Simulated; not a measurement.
**Hf on hBN monolayer: molecular dynamics**

Aim: see how the atoms of the slab or sheet move when hot. The start is relaxed first. Runs: 110 steps of 1 fs at constant energy, with velocities drawn for 600 K; 190 steps of 1.5 fs under a Langevin thermostat at 600 K. The slab cell is 3×3, 1 layer thick, and the adsorbate is set down on it by hand.

Program: an electronic-structure code. Level of theory: DFT LDA, plane waves, PAW, scalar-relativistic, no spin polarisation. These are calculated values, not measurements.

## Step 1: Starting point

The cell holds 19 atoms (B9HfN9): a = 7.530 Å, b = 7.530 Å, c = 13.000 Å, α = 90.00°, β = 90.00°, γ = 120.00°.

As a file:

```xyz
19
Lattice="7.5300 0.0000 0.0000 -3.7650 6.5212 0.0000 0.0000 0.0000 13.0000" Properties=species:S:1:pos:R:3 pbc="T T T"
B     0.0000    0.0000    1.0000
N     1.2550    0.7246    1.0000
B    -1.2550    2.1737    1.0000
N     0.0000    2.8983    1.0000
B    -2.5100    4.3474    1.0000
N    -1.2550    5.0720    1.0000
B     2.5100    0.0000    1.0000
N     3.7650    0.7246    1.0000
B     1.2550    2.1737    1.0000
N     2.5100    2.8983    1.0000
B     0.0000    4.3474    1.0000
N     1.2550    5.0720    1.0000
B     5.0200    0.0000    1.0000
N     6.2750    0.7246    1.0000
B     3.7650    2.1737    1.0000
N     5.0200    2.8983    1.0000
B     2.5100    4.3474    1.0000
N     3.7650    5.0720    1.0000
Hf   -1.5934    6.3155    3.6300
```

## Step 2: Preparing the start

Contents of input.yaml:

```yaml
crystal:
  lattice:
    - [7.53, 0.0, 0.0]
    - [-3.765, 6.521171, 0.0]
    - [0.0, 0.0, 13.0]
  atoms:
    - { symbol: B, position: [0.0, 0.0, 0.0769231] }
    - { symbol: "N", position: [0.2222222, 0.1111111, 0.0769231] }
    - { symbol: B, position: [0.0, 0.3333333, 0.0769231] }
    - { symbol: "N", position: [0.2222222, 0.4444444, 0.0769231] }
    - { symbol: B, position: [0.0, 0.6666667, 0.0769231] }
    - { symbol: "N", position: [0.2222222, 0.7777778, 0.0769231] }
    - { symbol: B, position: [0.3333333, 0.0, 0.0769231] }
    - { symbol: "N", position: [0.5555556, 0.1111111, 0.0769231] }
    - { symbol: B, position: [0.3333333, 0.3333333, 0.0769231] }
    - { symbol: "N", position: [0.5555556, 0.4444444, 0.0769231] }
    - { symbol: B, position: [0.3333333, 0.6666667, 0.0769231] }
    - { symbol: "N", position: [0.5555556, 0.7777778, 0.0769231] }
    - { symbol: B, position: [0.6666667, 0.0, 0.0769231] }
    - { symbol: "N", position: [0.8888889, 0.1111111, 0.0769231] }
    - { symbol: B, position: [0.6666667, 0.3333333, 0.0769231] }
    - { symbol: "N", position: [0.8888889, 0.4444444, 0.0769231] }
    - { symbol: B, position: [0.6666667, 0.6666667, 0.0769231] }
    - { symbol: "N", position: [0.8888889, 0.7777778, 0.0769231] }
    - { symbol: Hf, position: [0.2726206, 0.9684579, 0.2792308] }
basis:
  ecutwfc: 420.0
kpoints:
  mp_grid: { grid: [2, 2, 1] }
hamiltonian:
  xc: lda
  pseudopotentials: { kind: paw, paw: { folder: soft_1 } }
scf:
  occupations: { method: fermi_dirac, width: 0.05 }
  lower_state_search: "off"
relax:
  f_tol: 0.08
  max_steps: 25
  adjacent_minimum: "off"
output:
  write_density: true
  write_potential: true
  elf: true
  volumetric_format: npy
```

The run is started by

```sh
> dft run input.yaml --threads 1 --pin off --max-ram 3072MiB --backend cpu --events-out ev --progress --plain --runs-dir out
```

The program printed, cut to the lines that bear on the results:

```text
Warning: <dir> the record states the generating functional pbe (its physics header spells it `PBE`), which answers neither for hamiltonian.xc's functional nor for the lda family's — results may be inconsistent (PPs are generated against a specific XC)
[...]
Warning: RAYON_NUM_THREADS=1 ignored (pool sized by the plan → 1); use --threads N
[...]
Pseudopotentials: kind: paw
Pseudopotential: B, paw, valence charge 3, recommended cutoff 420 eV (normal), <dir>
Pseudopotential: N, paw, valence charge 5, recommended cutoff 420 eV (normal), <dir>
Pseudopotential: Hf, paw, valence charge 26, recommended cutoff 420 eV (normal), <dir>
Functional definition: SPW92
[...]
Crystal: 19 atoms, lattice volume = 638.357 Å³
Basis set: ecut = 420 eV, 12523 PW (Γ)
Bands: 68, of which v1, the nominal top of the filled ones, is band 49 counted from 1 (48 counted from 0)
[...]
relax step   3: F+E_penalty+E_count = -20207.56417492 eV  Δ(F+E_penalty+E_count) = -1.908e-1 eV  max|allowed force component| = 5.544e-1 eV/Å  Δτ_max = 0.1950 Å  (6 SCF iters, dr2 threshold 7.70e-5 eV, accepted)
[...]
relax step   5: F+E_penalty+E_count = -20207.77519683 eV  Δ(F+E_penalty+E_count) = -8.724e-2 eV  max|allowed force component| = 2.338e-1 eV/Å  Δτ_max = 0.1956 Å  (7 SCF iters, dr2 threshold 7.57e-5 eV, accepted)
[...]
relax step   7: F+E_penalty+E_count = -20207.86405875 eV  Δ(F+E_penalty+E_count) = -4.120e-2 eV  max|allowed force component| = 3.338e-1 eV/Å  Δτ_max = 0.2000 Å  (12 SCF iters, accepted)
[...]
relax step   8: F+E_penalty+E_count = -20207.88319756 eV  Δ(F+E_penalty+E_count) = -1.914e-2 eV  max|allowed force component| = 1.440e-1 eV/Å  Δτ_max = 0.1954 Å  (9 SCF iters, dr2 threshold 5.63e-5 eV, accepted)
[...]
relax step   9: F+E_penalty+E_count = -20207.88871588 eV  Δ(F+E_penalty+E_count) = -5.518e-3 eV  max|allowed force component| = 1.046e-1 eV/Å  Δτ_max = 0.0617 Å  (11 SCF iters, accepted)
```

## Step 3: More of the same log: start relaxed

Output, continued:

```text
preconditioner: auto → LDOS  [insulator: Δε(μ)=0.135 eV  Ē_g=13.323 eV  σ=0.050 eV  W_gap=0.51  n_scr=98 (ndim 8)  ℏωp=13.9 eV  f_vac=0.641  D(μ)=10.78/eV (n_scr^D=66)  ε∞_Penn≈2.1  β→1.0]
relax step  10: F+E_penalty+E_count = -20207.88290030 eV  Δ(F+E_penalty+E_count) = +5.816e-3 eV  max|allowed force component| = 1.544e-1 eV/Å  Δτ_max = 0.0489 Å  (12 SCF iters, rejected (line search))
preconditioner: auto → LDOS  [insulator: Δε(μ)=0.161 eV  Ē_g=13.377 eV  σ=0.050 eV  W_gap=0.67  n_scr=98 (ndim 8)  ℏωp=13.9 eV  f_vac=0.641  D(μ)=6.08/eV (n_scr^D=22)  ε∞_Penn≈2.1  β→1.0]
relax step  11: F+E_penalty+E_count = -20207.88990342 eV  Δ(F+E_penalty+E_count) = -1.188e-3 eV  max|allowed force component| = 1.858e-2 eV/Å  Δτ_max = 0.0202 Å  (12 SCF iters, accepted)
preconditioner: auto → LDOS  [insulator: Δε(μ)=0.117 eV  Ē_g=13.351 eV  σ=0.050 eV  W_gap=0.52  n_scr=98 (ndim 8)  ℏωp=13.9 eV  f_vac=0.641  D(μ)=7.93/eV (n_scr^D=36)  ε∞_Penn≈2.1  β→1.0]
relax step  12: F+E_penalty+E_count = -20207.88998866 eV  Δ(F+E_penalty+E_count) = -8.524e-5 eV  max|allowed force component| = 9.317e-3 eV/Å  Δτ_max = 0.0049 Å  (9 SCF iters, accepted)
NSCF: frozen V_eff on 4 k-points
the band table was solved once a step of the walk had ended and its energy, with any forces and stress, was formed, with the checks that follow a solve (1692 applications of the Hamiltonian). They found nothing against the state; the energy, forces and stress were not computed again (output.eigenvalues in the input reference)
WARN: The output density's exchange-correlation potential varies sharply where the density is thin. Do not read a vacuum level from v_tot or v_xc, or from such a field of the output density. On a cell that repeats whose density bears no net charge and no dipole along the vacuum's axis use v_es (v_loc + v_h of the components); under efield.dipole_correction with no amplitude use v_es + v_field, which holds any external_charges[].barrier, or the levels of the report's work_function block, which leave it out; under a non-zero efield.amplitude the vacuum is tilted and has no level; on a cell that repeats and bears such a dipole with no correction it is tilted too, and efield.dipole_correction with no amplitude gives each side of its ramp a level where efield: is served; in a cell that repeats whose density bears a net charge (total_charge, or a fill off its count) it is curved and has none; of a slab under crystal.periodic whose density bears no net charge use v_es, which has a level on each side, short of where the two are joined; of another it falls or rises all the way out and has none; of a slab beside external_charges read slab_vacuum_level instead, which it has where they leave it neutral. The grid or the basis barely resolves most such structure, and the values can differ between equally converged runs; as a rule a tighter scf.convergence.dr2_threshold does not remove it. Where the density itself ripples (under the LDA too) a higher basis.ecutwfc lessens it. The files hold the spikes' plane waves up to the density's cutoff. Files: v_tot_of_output_density and the like, and their columns of v_z.tsv (output.write_potential); v_xc_of_output_density and the like, and their columns of v_comp_z.tsv (output.write_potential_components). Measured: with its Gaussian average of σ = 0.25 Å subtracted twice, the exchange-correlation potential is over 0.1 eV at 488 of the grid points where the equally averaged density (valence and model cores) is under 1e-3 e/Å³, and 0.227 eV at the most among them, at an averaged density of 1.5e-5 e/Å³. The input density's (outcome.potential() and, of a run that writes arrays, v_tot and v_xc) is over 0.1 eV, so measured, at 487 points of its own thin density, 0.227 eV at the most. See output.write_potential in the manual, Limitations
Free energy (F): -20207.889989 eV
Harris-Foulkes:  -20207.889989 eV  (|F-HF|=5.72e-8)
Internal energy: -20207.821614 eV  (E = F + TS)
E sigma→0 (E₀):  -20207.855801 eV
Entropy (-TS):   -0.068374 eV (-3.599 meV/atom)
Fermi energy:    -0.078854 eV
--- Per-component energies (eV) ---
  E_band       = -1246.242403
  E_kinetic    = 2037.484665
  E_local      = -34229.564784  (includes V_loc(G=0)·N_el)
  E_nonlocal   = 475.144206
[...]
  E_hartree    = 16012.970749
  E_xc         = -1078.217564
  E_vxc        = -1263.545237  (∫ρ·V_xc dr)
  E_paw        = -9179.808889  (= ΣΔE_a)
  E_vpaw       = -291.727309  (= ΣTr[D̂ρ^β])
  E_aug_tail   = 0.008031  (compensation charges beyond the density's cutoff)
  E_ewald      = 5750.571979
  E_core_change = 3.589992  (= ΣΔE_core)
  E_smearing   = -0.068374  (= −TS)
  E_closure    = -0.000000  (closes the sum)
  Σ components = -20207.889989   (vs F -20207.889989, Δ=0.00e0)
--- Forces (eV/Å), atoms counted from 1 ---
  atom   1  B     -0.00185346     0.00888692     0.00365172
  atom   2  N     -0.00020584     0.00232420     0.00155544
  atom   3  B     -0.00249902    -0.00198276    -0.00091333
  atom   4  N     -0.00472492    -0.00230048    -0.00224422
  atom   5  B      0.00588152    -0.00672725     0.00209507
  atom   6  N      0.00144352    -0.00178321     0.00230576
  atom   7  B     -0.00483888    -0.00191220     0.00110279
  atom   8  N      0.00530182     0.00271567    -0.00181236
  atom   9  B     -0.00286930    -0.00064823     0.00087650
  atom  10  N      0.00203664     0.00640270    -0.00303845
  atom  11  B     -0.00168936    -0.00236619     0.00076583
  atom  12  N      0.00618961    -0.00175833    -0.00293173
  atom  13  B     -0.00100463     0.00931715    -0.00008897
  atom  14  N     -0.00033366    -0.00629680    -0.00195162
  atom  15  B      0.00669734    -0.00558990    -0.00002018
  atom  16  N     -0.00526939     0.00370259    -0.00183411
  atom  17  B      0.00300622     0.00183419     0.00381834
  atom  18  N     -0.00414866    -0.00320266     0.00168572
  atom  19  Hf    -0.00110923    -0.00060897    -0.00299056
  max |Σ_I F_I| component: 3.16e-5 eV/Å
--- Band table (eV) ---
  k-point 0: bands = ["-63.6843", "-32.7065", "-32.1574", "-32.0329", "-20.5100", "-18.7946", "-18.6618", "-18.6422", "-18.4723", "-18.4255", "-18.3588", "-16.8281", "-16.7983", "-13.7388", "-13.7366", "-13.7002", "-13.6752", "-13.6166", "-13.5396", "-13.5246", "-11.1100", "-10.9225", "-10.3581", "-10.2162", "-9.9519", "-9.9255", "-9.8683", "-9.8559", "-9.8433", "-9.7093", "-8.4527", "-6.8473", "-6.7286", "-6.6749", "-6.6391", "-6.6130", "-6.5876", "-6.1504", "-5.9861", "-5.9349", "-5.5908", "-5.5287", "-5.5070", "-4.4254", "-4.4227", "-3.2504", "-3.2159", "-0.6964", "-0.2085", "-0.0337", "0.5037", "1.1847", "1.2338", "2.1312", "2.2852", "2.5797", "3.2250", "3.4757", "3.6322", "3.7119", "3.9634", "4.0288", "4.1249", "4.1388", "4.4531", "5.1067", "5.1660", "5.4040"]
  k-point 1: bands = ["-63.6843", "-32.7065", "-32.1574", "-32.0329", "-20.0848", "-19.8969", "-19.0063", "-18.9534", "-17.6627", "-17.6003", "-17.4906", "-17.3829", "-17.2707", "-13.7397", "-13.7365", "-13.7008", "-13.6750", "-13.6178", "-13.5394", "-13.5247", "-11.9227", "-11.2239", "-11.1820", "-11.0117", "-10.9604", "-8.7977", "-8.5400", "-8.4081", "-8.3705", "-8.3248", "-8.2143", "-7.8972", "-7.5761", "-7.2183", "-7.0849", "-6.9417", "-6.4550", "-6.3743", "-6.3485", "-6.2793", "-5.3574", "-5.2643", "-4.7001", "-4.5220", "-4.1349", "-4.0765", "-3.8753", "-0.5409", "-0.1464", "0.0326", "0.4345", "1.1109", "1.1369", "2.0581", "2.2758", "2.5112", "2.5221", "2.8854", "2.9680", "3.3965", "3.8513", "4.0077", "4.2362", "4.4112", "4.4826", "4.6925", "4.8706", "5.7618"]
  k-point 2: bands = ["-63.6843", "-32.7065", "-32.1574", "-32.0329", "-20.1137", "-19.8496", "-19.0124", "-18.9809", "-17.6603", "-17.5871", "-17.4111", "-17.3978", "-17.3352", "-13.7400", "-13.7367", "-13.7003", "-13.6755", "-13.6171", "-13.5397", "-13.5248", "-11.9321", "-11.2591", "-11.1563", "-10.9969", "-10.9606", "-8.6861", "-8.5645", "-8.4148", "-8.3761", "-8.3189", "-8.2599", "-7.9349", "-7.5501", "-7.3029", "-7.0166", "-6.9352", "-6.4872", "-6.4183", "-6.3583", "-6.2317", "-5.3417", "-5.2902", "-4.7548", "-4.4141", "-4.0881", "-4.0832", "-3.9125", "-0.5360", "-0.2699", "0.1081", "0.4187", "1.1456", "1.1527", "2.0433", "2.3290", "2.4307", "2.5238", "2.9148", "3.0736", "3.5500", "3.7092", "3.9456", "4.1310", "4.4396", "4.4619", "4.7216", "4.8781", "5.7004"]
  k-point 3: bands = ["-63.6843", "-32.7065", "-32.1574", "-32.0329", "-20.0847", "-19.8970", "-19.0063", "-18.9534", "-17.6628", "-17.6003", "-17.4910", "-17.3824", "-17.2708", "-13.7397", "-13.7365", "-13.7008", "-13.6750", "-13.6178", "-13.5394", "-13.5247", "-11.9227", "-11.2243", "-11.1814", "-11.0119", "-10.9604", "-8.7986", "-8.5396", "-8.4081", "-8.3700", "-8.3245", "-8.2144", "-7.8972", "-7.5762", "-7.2178", "-7.0858", "-6.9417", "-6.4546", "-6.3743", "-6.3482", "-6.2795", "-5.3578", "-5.2638", "-4.6999", "-4.5225", "-4.1353", "-4.0761", "-3.8754", "-0.5411", "-0.1450", "0.0319", "0.4346", "1.1107", "1.1366", "2.0577", "2.2740", "2.5123", "2.5224", "2.8865", "2.9672", "3.3962", "3.8526", "4.0077", "4.2368", "4.4109", "4.4829", "4.6925", "4.8700", "5.7622"]
--- Relaxed structure (12 steps of the walk, 11 accepted, 0 SCFs on fresh bases) ---
  F+E_penalty+E_count = -20207.88998866 eV   max|allowed force component| = 9.317e-3 eV/Å
  atoms:
    - { symbol: B, position: [0.0073445419029434765, 0.0076860795035150874, 0.07467047968627591] }
    - { symbol: N, position: [0.22845683723354132, 0.11380351188080882, 0.07876273918137497] }
    - { symbol: B, position: [0.007740397999742354, 0.3371412831376929, 0.07496861944724335] }
    - { symbol: N, position: [0.2302123012254107, 0.44837565681349134, 0.07888413073568852] }
    - { symbol: B, position: [0.007363672823448353, 0.6661961630498636, 0.0747893180877969] }
    - { symbol: N, position: [0.22847890700541373, 0.781205069135968, 0.07872641997358273] }
    - { symbol: B, position: [0.34616110474198586, 0.006331822057807001, 0.08992568679576576] }
    - { symbol: N, position: [0.5677591922307378, 0.11714705867049392, 0.08031580166257632] }
    - { symbol: B, position: [0.34164242260642685, 0.3383984628275072, 0.0816308329928692] }
    - { symbol: N, position: [0.5633749983872451, 0.4483332645725776, 0.08289050434286874] }
    - { symbol: B, position: [0.3416447652706321, 0.6697857366490133, 0.08160010435917897] }
    - { symbol: N, position: [0.5633763649643839, 0.7815818113942312, 0.08285475869093625] }
    - { symbol: B, position: [0.6752206600214541, 0.005335670459799887, 0.07872281812596707] }
    - { symbol: N, position: [0.8964066620281194, 0.11607516215075929, 0.07360797209497752] }
    - { symbol: B, position: [0.6752264156210265, 0.3364217521317985, 0.07875512006826357] }
    - { symbol: N, position: [0.8964015780366568, 0.4468558756413469, 0.07366532725693431] }
    - { symbol: B, position: [0.672896929390425, 0.6697196862929836, 0.08464847896623427] }
    - { symbol: N, position: [0.898636899794359, 0.7826044122713953, 0.08291370431552027] }
    - { symbol: Hf, position: [0.12427604871604758, 0.8954593213589467, 0.23151378321594546] }
```

It took 2.3 min on 1 thread of Arm Neoverse V1, shared host; peak memory 0.72 GiB.

The steps of the relaxation:

| step | energy from step 1 (eV/cell) | largest force component (eV/Å) |
| --- | --- | --- |
| 1 | 0.0000 | 1.1587 |
| 2 | -0.3119 | 1.1100 |
| 3 | -0.5027 | 0.5544 |
| 4 | -0.6265 | 0.5508 |
| 5 | -0.7137 | 0.2338 |
| 6 | -0.7614 | 0.1661 |
| 7 | -0.8026 | 0.3338 |
| 8 | -0.8217 | 0.1440 |
| 9 | -0.8272 | 0.1046 |
| 10x | -0.8214 | 0.1544 |
| 11 | -0.8284 | 0.0186 |
| 12 | -0.8285 | 0.0093 |

Step 1 is the start. 1 step was tried and not accepted (marked x).

Largest move: Hf19, 1.15 Å.

(Part 1 of 3 ends here.)
